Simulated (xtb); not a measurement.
**CuPH3Cl (SMILES [PH3]->[Cu][Cl]), step by step**

Aim: a structure relaxation (GFN1-xTB), then vibrational wavenumbers, then the harmonic vibrations, then vibrational wavenumbers, then the harmonic vibrations of CuPH3Cl. 

The results are computed with xtb 6.7.1 later snapshot.

## (1) The molecule

CuPH3Cl has 6 atoms, charge 0, and is taken as a singlet. As SMILES, `[PH3]->[Cu][Cl]`. The shape comes from GFN2-xTB, which is rough for such elements, and wasn't checked as a minimum. The run starts from this shape.

Bond lengths: Cu1–P2 2.191 Å, Cu1–Cl6 2.076 Å, P2–H3 1.379 Å, P2–H4 1.380 Å, P2–H5 1.380 Å. Angles: P2–Cu1–Cl6 179.8°, Cu1–P2–H3 121.0°, Cu1–P2–H4 121.3°, Cu1–P2–H5 121.0°, H3–P2–H4 95.7°, H3–P2–H5 95.7°, H4–P2–H5 95.7°.

## (2) A geometry optimisation at GFN1-xTB (run 1)

Input file input.inp:

```
$chrg 0
$spin 0
$end
```

Input file input.xyz:

```xyz
6
Cu(PH3)Cl
Cu    -0.00400     0.00245    -1.47139
P      0.00190     0.00172     0.72000
H     -1.15825    -0.21886     1.43303
H      0.39444     1.11409     1.43659
H      0.77259    -0.89724     1.42936
Cl    -0.00667    -0.00218    -3.54760
```

The run is started by

```bash
$ xtb input.xyz --gfn 1 -I input.inp -o vtight | tee xtb.out
```

Output:

```text
* xtb version 6.7.1
   ID    Z sym.   atoms
    1   29 Cu     1
    2   15 P      2
    3    1 H      3-5
    4   17 Cl     6

           -------------------------------------------------
          |                Calculation Setup                |
           -------------------------------------------------

          program call               : xtb input.xyz --gfn 1 -I input.inp -o vtight
          coordinate file            : input.xyz
          omp threads                :                     1

           -------------------------------------------------
          |                 G F N 1 - x T B                 |
           -------------------------------------------------

      * Hamiltonian:
        H0-scaling (s, p, d)           1.850000    2.250000    2.000000
        zeta-weighting                 0.000000
      * Dispersion:
        s8                             2.400000
        a1                             0.630000
        a2                             5.000000
        s9                             0.000000
      * Repulsion:
        kExp                           1.500000
        rExp                           1.000000
      * Coulomb:
        alpha                          2.000000
        third order                    atomic
        anisotropic                    false
      * Halogen bond correction:
        rad-scale                      1.300000
        damping                        0.440000

          ...................................................
          :                      SETUP                      :
          :.................................................:
          :  # basis functions                  36          :
          :  # atomic orbitals                  33          :
          :  # shells                           15          :
          :  # electrons                        26          :
          :  # halogen bonds                     1          :
          :  max. iterations                   250          :
          :  Hamiltonian                  GFN1-xTB          :
          :  restarted?                      false          :
          :  GBSA solvation                  false          :
          :  PC potential                    false          :
          :  electronic temp.          300.0000000     K    :
          :  accuracy                    1.0000000          :
          :  -> integral cutoff          0.2500000E+02      :
          :  -> integral neglect         0.1000000E-07      :
          :  -> SCF convergence          0.1000000E-05 Eh   :
          :  -> wf. convergence          0.2000000E-04 e    :
          :  Broyden damping             0.4000000          :
          :  net charge                          0          :
          :  unpaired electrons                  0          :
          ...................................................

 iter      E             dE          RMSdq      gap      omega  full diag
   1    -13.0201063 -0.130201E+02  0.808E+00    5.88       0.0  T
   2    -13.0863178 -0.662114E-01  0.512E+00    3.47       1.0  T
   3    -13.0796780  0.663980E-02  0.270E+00    5.01       1.0  T
[... 6 lines of this table left out ...]
  10    -13.1110226 -0.966338E-12  0.432E-06    4.09    9439.8  T

   *** convergence criteria satisfied after 10 iterations ***

         #    Occupation            Energy/Eh            Energy/eV
      -------------------------------------------------------------
         1        2.0000           -0.8614045             -23.4400
       ...           ...                  ...                  ...
         7        2.0000           -0.4538332             -12.3494
         8        2.0000           -0.4538331             -12.3494
         9        2.0000           -0.4236218             -11.5273
[... 8 lines of this table left out ...]
        18                         -0.1526397              -4.1535
       ...                                ...                  ...
        33                          1.3241828              36.0328
      -------------------------------------------------------------
                  HL-Gap            0.1501309 Eh            4.0853 eV
             Fermi-level           -0.3362824 Eh           -9.1507 eV

 SCC (total)                   0 d,  0 h,  0 min,  0.009 sec
 SCC setup                      ...        0 min,  0.000 sec (  1.149%)
 Dispersion                     ...        0 min,  0.000 sec (  0.467%)
 classical contributions        ...        0 min,  0.000 sec (  0.119%)
 integral evaluation            ...        0 min,  0.002 sec ( 21.866%)
 iterations                     ...        0 min,  0.003 sec ( 39.154%)
 molecular gradient             ...        0 min,  0.003 sec ( 35.005%)
 printout                       ...        0 min,  0.000 sec (  2.071%)

[... 3 lines left out ...]
         :: total energy             -13.069533486752 Eh    ::
[... 31 lines left out ...]
          :   energy convergence         0.1000000E-06 Eh   :
          :   grad. convergence          0.2000000E-03 Eh/α :
[... 26 lines left out ...]
 * total energy  :   -13.0695335 Eh     change       -0.9059420E-13 Eh
[... 18 lines left out ...]
 * total energy  :   -13.0700039 Eh     change       -0.4704314E-03 Eh
[... 17 lines left out ...]
 * total energy  :   -13.0700134 Eh     change       -0.9530515E-05 Eh
[... 17 lines left out ...]
 * total energy  :   -13.0700146 Eh     change       -0.1125368E-05 Eh
[... 16 lines left out ...]
 * total energy  :   -13.0700151 Eh     change       -0.5132913E-06 Eh
[... 14 lines left out ...]
 * total energy  :   -13.0700151 Eh     change       -0.1024484E-07 Eh
[... 4 lines left out ...]
   *** GEOMETRY OPTIMIZATION CONVERGED AFTER 6 ITERATIONS ***
[... 2 lines left out ...]
 total energy gain   :        -0.0004816 Eh       -0.3022 kcal/mol
[... 15 lines left out ...]
 final structure:
[... 27 lines left out ...]
          |                Final Singlepoint                |
[... 19 lines left out ...]
          :  -> SCF convergence          0.1000000E-05 Eh   :
          :  -> wf. convergence          0.2000000E-04 e    :
[... 5 lines left out ...]
 iter      E             dE          RMSdq      gap      omega  full diag
   1    -13.1121868 -0.131122E+02  0.199E-05    4.11       0.0  T
   2    -13.1121868 -0.627054E-12  0.918E-06    4.11    4448.6  T
   3    -13.1121868 -0.129674E-12  0.592E-06    4.11    6891.9  T

   *** convergence criteria satisfied after 3 iterations ***

         #    Occupation            Energy/Eh            Energy/eV
      -------------------------------------------------------------
         1        2.0000           -0.8625343             -23.4708
       ...           ...                  ...                  ...
         7        2.0000           -0.4545302             -12.3684
         8        2.0000           -0.4545302             -12.3684
         9        2.0000           -0.4224184             -11.4946
[... 8 lines of this table left out ...]
        18                         -0.1526258              -4.1532
       ...                                ...                  ...
        33                          1.3489323              36.7063
      -------------------------------------------------------------
                  HL-Gap            0.1510252 Eh            4.1096 eV
             Fermi-level           -0.3344812 Eh           -9.1017 eV

 SCC (total)                   0 d,  0 h,  0 min,  0.006 sec
 SCC setup                      ...        0 min,  0.000 sec (  1.049%)
 Dispersion                     ...        0 min,  0.000 sec (  0.324%)
 classical contributions        ...        0 min,  0.000 sec (  0.158%)
 integral evaluation            ...        0 min,  0.002 sec ( 30.984%)
 iterations                     ...        0 min,  0.001 sec ( 13.996%)
 molecular gradient             ...        0 min,  0.003 sec ( 50.707%)
 printout                       ...        0 min,  0.000 sec (  2.541%)

         :::::::::::::::::::::::::::::::::::::::::::::::::::::
         ::                     SUMMARY                     ::
         :::::::::::::::::::::::::::::::::::::::::::::::::::::
         :: total energy             -13.070015097637 Eh    ::
         :: gradient norm              0.000023650236 Eh/a0 ::
         :: HOMO-LUMO gap              4.109605442582 eV    ::
         ::.................................................::
         :: SCC energy               -13.112186794309 Eh    ::
         :: -> electrostatic           0.016636968055 Eh    ::
         :: repulsion energy           0.044073250341 Eh    ::
         :: dispersion energy         -0.001901553669 Eh    ::
         :: halogen bond corr.         0.000000000000 Eh    ::
         :: add. restraining           0.000000000000 Eh    ::
         :: total charge               0.000000000000 e     ::
         :::::::::::::::::::::::::::::::::::::::::::::::::::::

           -------------------------------------------------
          |                Property Printout                |
           -------------------------------------------------

    * Orbital Energies and Occupations

         #    Occupation            Energy/Eh            Energy/eV
      -------------------------------------------------------------
         1        2.0000           -0.8625343             -23.4708
         2        2.0000           -0.8236202             -22.4118
         3        2.0000           -0.5684561             -15.4685
[... 20 lines of this table left out ...]
        24                         -0.0217933              -0.5930
       ...                                ...                  ...
        33                          1.3489323              36.7063
      -------------------------------------------------------------
                  HL-Gap            0.1510252 Eh            4.1096 eV
             Fermi-level           -0.3344812 Eh           -9.1017 eV

  Mulliken/CM5 charges         n(s)   n(p)   n(d)
     1      0.09349  0.25069   0.497  0.554  9.856
     2      0.01665 -0.34189   1.726  3.150  0.108
     3      0.08370  0.17293   0.916  0.000  0.000
     4      0.08370  0.17294   0.916  0.000  0.000
     5      0.08370  0.17293   0.916  0.000  0.000
     6     -0.36124 -0.42760   1.895  5.473 -0.007

Wiberg/Mayer (AO) data.
largest (>0.10) Wiberg bond orders for each atom

 ---------------------------------------------------------------------------
     #   Z sym  total        # sym  WBO       # sym  WBO       # sym  WBO
 ---------------------------------------------------------------------------
     1  29      1.768 --     6      1.062     2      0.600
     2  15      3.430 --     5      0.939     3      0.939     4      0.939
                             1      0.600
     3   1      0.992 --     2      0.939
     4   1      0.992 --     2      0.939
     5   1      0.992 --     2      0.939
     6  17      1.088 --     1      1.062
 ---------------------------------------------------------------------------

Topologies differ in total number of bonds
Writing topology from bond orders to xtbtopo.mol

 dipole moment from electron density (au)
     X       Y       Z
   0.0065  -0.0001   3.3723  total (Debye):    8.572

           -------------------------------------------------
          |                Geometry Summary                 |
           -------------------------------------------------

      molecular mass/u    :      132.9965618
   center of mass at/Å    :       -0.0027771       0.0004382      -1.4599313
  moments of inertia/u·Å² :        0.4198152E+01   0.3327140E+03   0.3327141E+03
rotational constants/cm⁻¹ :        0.4015488E+01   0.5066704E-01   0.5066703E-01

 * 5 selected distances

     #   Z          #   Z                                           value/Å
     1  29          2  15                                         2.2350204 (max)
     2  15          3   1                                         1.3723335 (min)
     2  15          4   1                                         1.3723396
     2  15          5   1                                         1.3723352
     1  29          6  17                                         2.0568139

 * 3 distinct bonds (by element types)

   Z      Z             #   av. dist./Å        max./Å        min./Å
   1 H   15 P           3     1.3723361     1.3723396     1.3723335
  15 P   29 Cu          1     2.2350204     2.2350204     2.2350204
  17 Cl  29 Cu          1     2.0568139     2.0568139     2.0568139

optimized geometry written to: xtbopt.xyz

           -------------------------------------------------
          | TOTAL ENERGY              -13.070015097637 Eh   |
          | GRADIENT NORM               0.000023650236 Eh/α |
          | HOMO-LUMO GAP               4.109605442582 eV   |
           -------------------------------------------------

------------------------------------------------------------------------
------------------------------------------------------------------------
 total:
 * wall-time:     0 d,  0 h,  0 min,  0.063 sec
 *  cpu-time:     0 d,  0 h,  0 min,  0.062 sec
 * ratio c/w:     0.999 speedup
 SCF:
 * wall-time:     0 d,  0 h,  0 min,  0.009 sec
 *  cpu-time:     0 d,  0 h,  0 min,  0.009 sec
 * ratio c/w:     1.000 speedup
 ANC optimizer:
 * wall-time:     0 d,  0 h,  0 min,  0.046 sec
 *  cpu-time:     0 d,  0 h,  0 min,  0.046 sec
 * ratio c/w:     0.999 speedup
```

Standard error:

```text
normal termination of xtb
```

It also wrote xtbopt.xyz:

```text
6
 energy: -13.070015097637 gnorm: 0.000023650236 xtb: 6.7.1
Cu          -0.00282578699708        0.00076361350539       -1.49897379520183
P            0.00144317781056        0.00009710711155        0.73604225884497
H           -1.15525038783905       -0.21803215945056        1.44157641542007
H            0.39325225763597        1.11133444486117        1.43957104463398
H            0.77023863238757       -0.89440463163928        1.43755759949929
Cl          -0.00684789299797        0.00022162561172       -3.55578352319648
```

Wall time 0.081 s (1 thread of Arm Neoverse N1, shared host).

Step by step:

| step | energy from the first frame kept (eV) |
| --- | --- |
| 0 | 0.0000 |
| 1 | -0.0128 |
| 2 | -0.0131 |
| 3 | -0.0131 |
| 4 | -0.0131 |
| 5 | -0.0131 |

After the run. Bond lengths: Cu1–P2 2.235 Å, Cu1–Cl6 2.057 Å, P2–H3 1.372 Å, P2–H4 1.372 Å, P2–H5 1.372 Å. Angles: P2–Cu1–Cl6 180.0°, Cu1–P2–H3 120.8°, Cu1–P2–H4 120.9°, Cu1–P2–H5 120.8°, H3–P2–H4 96.1°, H3–P2–H5 96.1°, H4–P2–H5 96.1°.

## (3) Vibrational wavenumbers at GFN1-xTB (run 2)

Input file .CHRG:

```
0
```

Input file .UHF:

```
0
```

Input file mol.xyz:

```xyz
6
ClCuH3P
Cu    -0.00282600     0.00076400    -1.49897400
P      0.00144300     0.00009700     0.73604200
H     -1.15525000    -0.21803200     1.44157600
H      0.39325200     1.11133400     1.43957100
H      0.77023900    -0.89440500     1.43755800
Cl    -0.00684800     0.00022200    -3.55578400
```

The run is started by

```bash
$ xtb mol.xyz --gfn 1 --hess > run.log
```

Output, cut to the lines that bear on the results:

```text
* xtb version 6.7.1
[...]
          :  # basis functions                  36          :
[...]
          :  # electrons                        26          :
[...]
          :  Hamiltonian                  GFN1-xTB          :
[...]
          :  net charge                          0          :
          :  unpaired electrons                  0          :
[...]
   *** convergence criteria satisfied after 9 iterations ***
[...]
         ::                     SUMMARY                     ::
         :::::::::::::::::::::::::::::::::::::::::::::::::::::
         :: total energy             -13.070015097643 Eh    ::
         :: gradient norm              0.000023695725 Eh/a0 ::
         :: HOMO-LUMO gap              4.109599957742 eV    ::
         ::.................................................::
         :: SCC energy               -13.112186781494 Eh    ::
         :: -> electrostatic           0.016636891555 Eh    ::
         :: repulsion energy           0.044073237455 Eh    ::
         :: dispersion energy         -0.001901553604 Eh    ::
         :: halogen bond corr.         0.000000000000 Eh    ::
         :: add. restraining           0.000000000000 Eh    ::
         :: total charge               0.000000000000 e     ::
         :::::::::::::::::::::::::::::::::::::::::::::::::::::
[...]
        13        2.0000           -0.4099939             -11.1565 (HOMO)
        14                         -0.2589687              -7.0469 (LUMO)
[...]
 projected vibrational frequencies (cm⁻¹)
eigval :       -0.00    -0.00    -0.00    -0.00     0.00     0.00
eigval :       61.18    61.18   281.05   337.09   337.10   442.20
eigval :     1087.90  1160.48  1160.49  2413.33  2463.11  2463.15
 reduced masses (amu)
    1:     22.03    2:      2.44    3:     10.36    4:     28.73    5:     11.90    6:      1.48
    7:      9.73    8:      9.73    9:     11.37   10:      1.17   11:      1.17   12:     33.97
   13:      1.08   14:      1.02   15:      1.02   16:      1.03   17:      1.04   18:      1.04
 IR intensities (km·mol⁻¹)
[...]
          | TOTAL ENERGY              -13.070015097643 Eh   |
          | TOTAL ENTHALPY            -13.035133759995 Eh   |
          | TOTAL FREE ENERGY         -13.071283587770 Eh   |
          | GRADIENT NORM               0.000023684347 Eh/α |
[...]
```

Standard error:

```text
normal termination of xtb
```

It took 0.27 s on 1 thread of Arm Neoverse N1, shared host.

## (4) Vibrational wavenumbers at GFN1-xTB (H3, H4, H5 given mass 2.0141 u) (run 3)

Input file xcontrol:

```
$hess
   isotope: 3,2.0141
   isotope: 4,2.0141
   isotope: 5,2.0141
$end
```

Input file geom.xyz:

```xyz
6
start
Cu    -0.00282600     0.00076400    -1.49897400
P      0.00144300     0.00009700     0.73604200
H     -1.15525000    -0.21803200     1.44157600
H      0.39325200     1.11133400     1.43957100
H      0.77023900    -0.89440500     1.43755800
Cl    -0.00684800     0.00022200    -3.55578400
```

The run is started by

```bash
$ xtb geom.xyz --gfn1 -c 0 --input xcontrol --hess > run.log 2> xtb.err
```

Output, cut to the lines that bear on the results:

```text
* xtb version 6.7.1
[...]
          :  # basis functions                  36          :
[...]
          :  # electrons                        26          :
[...]
          :  Hamiltonian                  GFN1-xTB          :
[...]
          :  net charge                          0          :
          :  unpaired electrons                  0          :
[...]
   *** convergence criteria satisfied after 9 iterations ***
[...]
         ::                     SUMMARY                     ::
         :::::::::::::::::::::::::::::::::::::::::::::::::::::
         :: total energy             -13.070015097643 Eh    ::
         :: gradient norm              0.000023695725 Eh/a0 ::
         :: HOMO-LUMO gap              4.109599957742 eV    ::
         ::.................................................::
         :: SCC energy               -13.112186781494 Eh    ::
         :: -> electrostatic           0.016636891555 Eh    ::
         :: repulsion energy           0.044073237455 Eh    ::
         :: dispersion energy         -0.001901553604 Eh    ::
         :: halogen bond corr.         0.000000000000 Eh    ::
         :: add. restraining           0.000000000000 Eh    ::
         :: total charge               0.000000000000 e     ::
         :::::::::::::::::::::::::::::::::::::::::::::::::::::
[...]
        13        2.0000           -0.4099939             -11.1565 (HOMO)
        14                         -0.2589687              -7.0469 (LUMO)
[...]
 projected vibrational frequencies (cm⁻¹)
eigval :       -0.00     0.00     0.00     0.00     0.00     0.00
eigval :       58.93    58.93   254.08   254.08   272.75   440.57
eigval :      796.57   827.53   827.54  1725.20  1770.75  1770.77
 reduced masses (amu)
    1:     17.74    2:     20.76    3:      8.47    4:     11.29    5:     20.82    6:      2.14
    7:     11.67    8:     11.67    9:      2.57   10:      2.57   11:     11.63   12:     33.86
   13:      2.31   14:      2.07   15:      2.07   16:      2.10   17:      2.14   18:      2.14
Molecule has the following symmetry elements: (C3) 3*(sigma)
[...]
          | TOTAL ENERGY              -13.070015097643 Eh   |
          | TOTAL ENTHALPY            -13.042055936340 Eh   |
          | TOTAL FREE ENERGY         -13.079346683591 Eh   |
          | GRADIENT NORM               0.000023684347 Eh/α |
[...]
```

Standard error:

```text
normal termination of xtb
```

It took 0.27 s on 1 thread of Arm Neoverse N1, shared host.

(Part 1 of 2 ends here.)
